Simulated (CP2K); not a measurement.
# CHAlClNO (SMILES O=C=[N][AlH][Cl]) at GFN1-xTB

What is the energy change on altering one bond length of CHAlClNO at GFN1-xTB? 

The calculation is run with CP2K 2026.2.

1 further run of the same task is left out (set aside as unsound or not needed).

## (1) Starting point

CHAlClNO: 6 atoms, total charge 0, spin state singlet. SMILES: `O=C=[N][AlH][Cl]`. The coordinates come from a PBE0-D4/def2-TZVP relaxation. This is one conformer, not always the lowest.

Bond lengths: O1–C2 1.164 Å, C2–N3 1.197 Å, N3–Al4 1.756 Å, Al4–Cl5 2.083 Å, Al4–H6 1.562 Å. Angles: O1–C2–N3 179.3°, C2–N3–Al4 173.9°, N3–Al4–Cl5 117.9°, N3–Al4–H6 120.9°, Cl5–Al4–H6 121.2°.

## (2) A single-point energy at GFN1-xTB

Contents of qs.inp:

```
&GLOBAL
    PROJECT_NAME qs
    RUN_TYPE ENERGY
    PRINT_LEVEL MEDIUM
&END

&FORCE_EVAL
    METHOD Quickstep
    &DFT
        &QS
            METHOD XTB
            EPS_DEFAULT 1.0E-10
            &XTB
                GFN_TYPE TBLITE
                &TBLITE
                    METHOD GFN1
                &END
                CHECK_ATOMIC_CHARGES F
            &END
        &END
        &POISSON
            PERIODIC NONE
            POISSON_SOLVER ANALYTIC
        &END
        &SCF
            SCF_GUESS ATOMIC
            EPS_SCF 1.0E-07
            MAX_SCF 150
            ADDED_MOS 2
            &DIAGONALIZATION
                ALGORITHM STANDARD
            &END
            &MIXING
                METHOD DIRECT_P_MIXING
                ALPHA 0.4
            &END
        &END
        &PRINT
            &MOMENTS
                PERIODIC F
                REFERENCE COM
                MAX_MOMENT 1
            &END
            &MO ON
                ENERGIES T
                OCCUPATION_NUMBERS T
                NDIGITS 6
                &EACH
                    QS_SCF 0
                &END
                ADD_LAST NUMERIC
            &END
            &HIRSHFELD OFF
            &END
        &END
    &END
    &SUBSYS
        &CELL
            ABC 11 11.2 12.3
            PERIODIC NONE
        &END
        &COORD
            SCALED T
            O    0.39254091   0.35666964   0.32560569
            C    0.40794091   0.41847321   0.40038618
            N    0.42250455   0.48183929   0.47762195
            Al   0.45985909   0.57678571   0.58623984
            Cl   0.63652273   0.64333036   0.59363008
            H    0.36347727   0.61014286   0.67439431
        &END
    &END
&END
```

Command:

```console
$ OMP_NUM_THREADS=1 cp2k.psmp -i qs.inp -o qs.out
```

The program printed:

```text
CP2K| version string:                                       CP2K version 2026.2
[...]
 GLOBAL| Method name                                                        CP2K
[...]
 GLOBAL| Run type                                                         ENERGY
[...]
                             - Atoms:                                          6
[...]
                             - Spherical basis functions:                     32
[...]
 Number of electrons:                                                         26
[...]
  *** SCF run converged in    14 steps ***
[...]
  Fermi energy:                                                -0.30022789179581
[...]
 TB_DIPOLE| Moment [Debye]         -0.00210799       2.02573024       2.94604320
 TB_DIPOLE| Derivative [a.u.]       0.00000000       0.00000000       0.00000000
[...]
 ENERGY| Total FORCE_EVAL ( QS ) energy [hartree]            -16.192299399188201
[...]
```

Wall time 0.92 s (1 thread of Intel Xeon 6975P-C (Granite Rapids), shared host); peak memory 0.19 GiB.

## (3) The distorted shape, same level

Contents of job.inp:

```
&global
 project_name job
 run_type ENERGY
 print_level MEDIUM
&end global

&force_eval
 method QUICKSTEP
 &dft
  &qs
   method XTB
   eps_default 1.0E-10
   &xtb
    gfn_type TBLITE
    &tblite
     method GFN1
    &end tblite
    check_atomic_charges F
   &end xtb
  &end qs
  &poisson
   periodic NONE
   poisson_solver ANALYTIC
  &end poisson
  &scf
   scf_guess ATOMIC
   eps_scf 1.0E-07
   max_scf 150
   added_mos 2
   &diagonalization
    algorithm STANDARD
   &end diagonalization
   &mixing
    method DIRECT_P_MIXING
    alpha 0.4
   &end mixing
  &end scf
  &print
   &moments
    periodic F
    reference COM
    max_moment 1
   &end moments
   &mo ON
    energies T
    occupation_numbers T
    ndigits 6
    &each
     qs_scf 0
    &end each
    add_last NUMERIC
   &end mo
   &hirshfeld OFF
   &end hirshfeld
  &end print
 &end dft
 &subsys
  &cell
   abc 11 11.3 12.4
   periodic NONE
  &end cell
  &coord
   SCALED T
   O    0.39100109   0.35487562   0.32330371
   C    0.40794091   0.42225712   0.40489790
   N    0.42250455   0.48506243   0.48151081
   Al   0.45985909   0.57916863   0.58925274
   Cl   0.63652273   0.64512438   0.59658339
   H    0.36347727   0.61223058   0.67669629
  &end coord
 &end subsys
&end force_eval
```

Command:

```console
$ OMP_NUM_THREADS=1 cp2k.psmp -i job.inp -o job.out
```

The program printed:

```text
CP2K| version string:                                       CP2K version 2026.2
[...]
 GLOBAL| Method name                                                        CP2K
[...]
 GLOBAL| Run type                                                         ENERGY
[...]
                             - Atoms:                                          6
[...]
                             - Spherical basis functions:                     32
[...]
 Number of electrons:                                                         26
[...]
  *** SCF run converged in    16 steps ***
[...]
  Fermi energy:                                                -0.30885800140411
[...]
 TB_DIPOLE| Moment [Debye]          0.27009698       2.76261868       3.87830146
 TB_DIPOLE| Derivative [a.u.]       0.00000000       0.00000000       0.00000000
[...]
 ENERGY| Total FORCE_EVAL ( QS ) energy [hartree]            -16.173143579943282
[...]
```

Wall time 0.86 s (1 thread of Intel Xeon 6975P-C (Granite Rapids), shared host); peak memory 0.19 GiB.

## (4) Results

Level: GFN1-xTB.

| quantity | value |
| --- | --- |
| first shape: total energy | -16.19230 Eh |
| first shape: dipole moment (from atomic charges alone) | 3.58 D |
| first shape: HOMO energy | -12.57 eV |
| first shape: LUMO energy | -7.27 eV |
| first shape: HOMO–LUMO gap | 5.29 eV |
| distorted shape: total energy | -16.17314 Eh |
| distorted shape: dipole moment (from atomic charges alone) | 4.77 D |
| distorted shape: HOMO energy | -12.76 eV |
| distorted shape: LUMO energy | -7.51 eV |
| distorted shape: HOMO–LUMO gap | 5.25 eV |
| energy change with the O1–C2 bond stretched from 1.164 to 1.280 Å | 0.521 eV |

In words: With the O1–C2 bond stretched from 1.164 to 1.280 Å the energy rises by 0.52 eV (50.3 kJ/mol). The first shape isn't relaxed at this level, so the change isn't measured from a minimum. The dipole (first shape) comes from point charges on the atoms alone, without atomic dipoles, so it is partial. The dipole (distorted shape) comes from point charges on the atoms alone, without atomic dipoles, so it is partial.
